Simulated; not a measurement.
# LiI (SMILES [Li][I]) at 6 levels

We compute a comparison of 6 runs (HF/STO-3G, B3LYP/STO-3G, PBE0/def2-SVP, MP2/Sapporo-DZP, CCSDT/def2-mTZVPP, MRCISD+Q(relaxed)(6,5)/ANO-RCC-VDZP) of LiI. 

Program for the calculation: unnamed code.

9 further runs of the same task are left out: 3 for a known fault of the program, 1 that didn't finish, 5 set aside as unsound or not needed.

## (1) The molecule

The species is LiI (2 atoms), meant as a singlet with charge 0. SMILES: `[Li][I]`. The bond length is the measured one.

Bond lengths: Li1–I2 2.392 Å.

## (2) Energy and forces at HF/STO-3G (run 1)

job.yaml

```yaml
crystal:
  periodic: [false, false, false]
  atoms:
    - {symbol: Li, position_ang: [0.000000, 0.000000, 0.000000]}
    - {symbol: I, position_ang: [0.000000, 0.000000, 2.391924]}
basis:
  gaussian:
    orbitals: STO-3G
magnetization:
  spin_polarized: false
  initial_magnetization: 0
hamiltonian:
  xc: hf
accuracy: high
output: {forces: true, orbitals: {seedname: orbitals}}
```

Command:

```
$ dft run job.yaml --threads 1 --pin off --max-ram 2610MiB --events-out events.jsonl --progress --plain --runs-dir runs
```

Log:

```text
Warning: RAYON_NUM_THREADS=1 ignored (pool sized by the plan → 1); use --threads N
Functional definition: HF
  name "HF"
  exchange = exact_x
  correlation = 0
404 factors; integrals over basis functions are off by at most 4.5e-9 eV
mean field evaluation 1: about -186618.0220 eV, gradient 9.0e0 eV
mean field evaluation 2: about -186618.0606 eV, gradient 9.1e0 eV
mean field evaluation 4: about -186618.9148 eV, gradient 3.3e-1 eV
mean field evaluation 8: about -186618.9157 eV, gradient 1.8e-3 eV
mean field -186618.91565307 eV, -6858.1186554062 hartree, gradient 5.7e-9 eV, S^2 0.000000; 0 other end points of the search recorded, 0 dependent functions left out
the calculation of the forces begins
reference -186618.91565307 eV, -6858.1186554062 hartree; 28, 28 occupied and 4, 4 virtual orbitals, 404 factors
Total energy: -186618.91565307 eV, -6858.1186554062 hartree
Atom 0 at     0.000000     0.000000     0.000000 Å, force    -0.000000     0.000000     1.040235 eV/Å
Atom 1 at     0.000000     0.000000     2.391924 Å, force     0.000000    -0.000000    -1.040235 eV/Å
Dipole moment:     0.000000     0.000000    -1.008317 e Å
```

Run time: 0.4 s. Hardware: 1 thread of Arm Neoverse V2, shared host.

## (3) Energy and forces at B3LYP/STO-3G (run 2)

job.yaml

```yaml
crystal:
  periodic: [false, false, false]
  atoms:
    - symbol: Li
      position_ang: [0.000000, 0.000000, 0.000000]
    - symbol: I
      position_ang: [0.000000, 0.000000, 2.391924]
basis:
  gaussian: {orbitals: STO-3G}
hamiltonian: {xc: {name: B3LYP}}
output: {forces: true, orbitals: {seedname: orbitals}}
accuracy: high
```

Command:

```
$ dft run job.yaml --threads 1 --pin off --max-ram 2610MiB --events-out events.jsonl --progress --plain --runs-dir runs
```

Log (excerpt; [...] marks lines left out):

```text
Warning: RAYON_NUM_THREADS=1 ignored (pool sized by the plan → 1); use --threads N
Functional definition: B3LYP
  name "B3LYP"
[...]
404 factors; integrals over basis functions are off by at most 4.5e-9 eV
[...]
mean field -186679.28241907 eV, -6860.3370931386 hartree, gradient 8.0e-9 eV, S^2 0.000000; 0 other end points of the search recorded, 0 dependent functions left out
[...]
reference -186679.28244647 eV, -6860.3370941454 hartree; 28, 28 occupied and 4, 4 virtual orbitals, 404 factors
Total energy: -186679.28244647 eV, -6860.3370941454 hartree
Atom 0 at     0.000000     0.000000     0.000000 Å, force     0.000000    -0.000000     1.001365 eV/Å
Atom 1 at     0.000000     0.000000     2.391924 Å, force     0.000000    -0.000000    -1.001365 eV/Å
Dipole moment:     0.000000     0.000000    -0.856657 e Å
```

Wall time 1.8 s (1 thread of Arm Neoverse V2, shared host).

Runs 3 to 5 aren't shown in full; the table further down has their settings and results.

## (4) A single-point energy at MRCISD+Q(relaxed)(6,5)/ANO-RCC-VDZP (sfX2C) (run 6)

job.yaml

```yaml
crystal:
  periodic: [false, false, false]
  atoms:
    - {symbol: Li, position_ang: [0.000000, 0.000000, 0.000000]}
    - {symbol: I, position_ang: [0.000000, 0.000000, 2.391924]}
basis:
  gaussian:
    orbitals: ANO-RCC-VDZP.json
hamiltonian:
  pseudopotentials: {relativity: scalar}
correlation:
  method: fic_mrcisd_q_relaxed
  active_space: {window: {electrons: 6, orbitals: 5}}
  electrons: outside_noble_gas
output: {orbitals: {seedname: orbitals}}
```

The basis set ANO-RCC-VDZP is read from a file made from the Basis Set Exchange's data (not shown).

Command:

```
$ dft run job.yaml --threads 1 --pin off --max-ram 2610MiB --events-out events.jsonl --progress --plain --runs-dir runs
```

Log (excerpt; [...] marks lines left out):

```text
Warning: RAYON_NUM_THREADS=1 ignored (pool sized by the plan → 1); use --threads N
Functional definition: HF
  name "HF"
[...]
671 factors; integrals over basis functions are off by at most 3.1e-4 eV
[...]
mean field -193750.38128483 eV, -7120.1951834923 hartree, gradient 2.1e-6 eV, S^2 0.000000; 0 other end points of the search recorded, 0 dependent functions left out
reference -193750.38128483 eV, -7120.1951834923 hartree; 28, 28 occupied and 29, 29 virtual orbitals, 671 factors
state -193750.91468290 eV, -7120.2147855096 hartree
contracted CI cycle   1: correlation 0.00000000 eV, 0.0000000000 hartree, residual 1.14e1 eV
contracted CI cycle   2: correlation -2.34620282 eV, -0.0862213632 hartree, residual 1.87e0 eV
contracted CI cycle   3: correlation -2.41510110 eV, -0.0887533284 hartree, residual 6.27e-1 eV
contracted CI cycle   4: correlation -2.42376978 eV, -0.0890718966 hartree, residual 2.35e-1 eV
contracted CI cycle   5: correlation -2.42515080 eV, -0.0891226482 hartree, residual 8.63e-2 eV
contracted CI cycle   6: correlation -2.42533910 eV, -0.0891295678 hartree, residual 3.29e-2 eV
contracted CI cycle   7: correlation -2.42536292 eV, -0.0891304434 hartree, residual 1.10e-2 eV
contracted CI cycle   8: correlation -2.42536587 eV, -0.0891305517 hartree, residual 4.15e-3 eV
contracted CI cycle   9: correlation -2.42536626 eV, -0.0891305659 hartree, residual 1.53e-3 eV
contracted CI cycle  10: correlation -2.42536632 eV, -0.0891305682 hartree, residual 5.25e-4 eV
state -193750.91468290 eV, -7120.2147855096 hartree; corrected -193753.46492780 eV, -7120.3085052812 hartree
Total energy: -193753.46492780 eV, -7120.3085052812 hartree
Relativity: scalar
```

It took 8.4 s on 1 thread of Arm Neoverse V2, shared host.

## (5) All runs side by side

```csv
run,level,core potential,accuracy,energy (Eh),dipole moment (D),HOMO energy (eV),LUMO energy (eV),wall time
1,HF/STO-3G,none,high,-6858.118655,4.84,-6.83,1.95,0.4 s
2,B3LYP/STO-3G,none,high,-6860.337094,4.11,-4.54,-0.67,1.8 s
3,PBE0/def2-SVP (core potential),def2-SVP,high,-305.279801,7.34,-6.20,-1.51,1.9 s
4,MP2/Sapporo-DZP,none,medium,-6925.485752,7.61,–,–,0.84 s
5,CCSDT/def2-mTZVPP (core potential),def2-mTZVPP,high,-304.297176,7.43,-8.69,-0.16,3 min
6,"MRCISD+Q(relaxed)(6,5)/ANO-RCC-VDZP (sfX2C)",none,medium,-7120.308505,–,–,–,8.4 s
```

## (6) Results

```
           quantity           value
run 6: total energy  -7120.30851 Eh
```

In words: Over runs 1, 2, 3, 4, 5 the dipole moment (its size) runs from 4.11 D (B3LYP/STO-3G) to 7.61 D (MP2/Sapporo-DZP). The two ends differ in method and basis. Over runs 1, 2, 3 the HOMO–LUMO gap runs from 3.87 eV (B3LYP/STO-3G) to 8.78 eV (HF/STO-3G). Exact exchange widens orbital gaps. Totals of different functionals can't be ranked against each other. Some runs of one species differ in core potentials or relativity; totals across that change don't compare. In runs 1, 2 the basis is minimal, so the values are rough. In runs 1, 2, 4 relativity is left out where basis or elements ask for it. All runs together took 3.2 min, the longest 3 min.
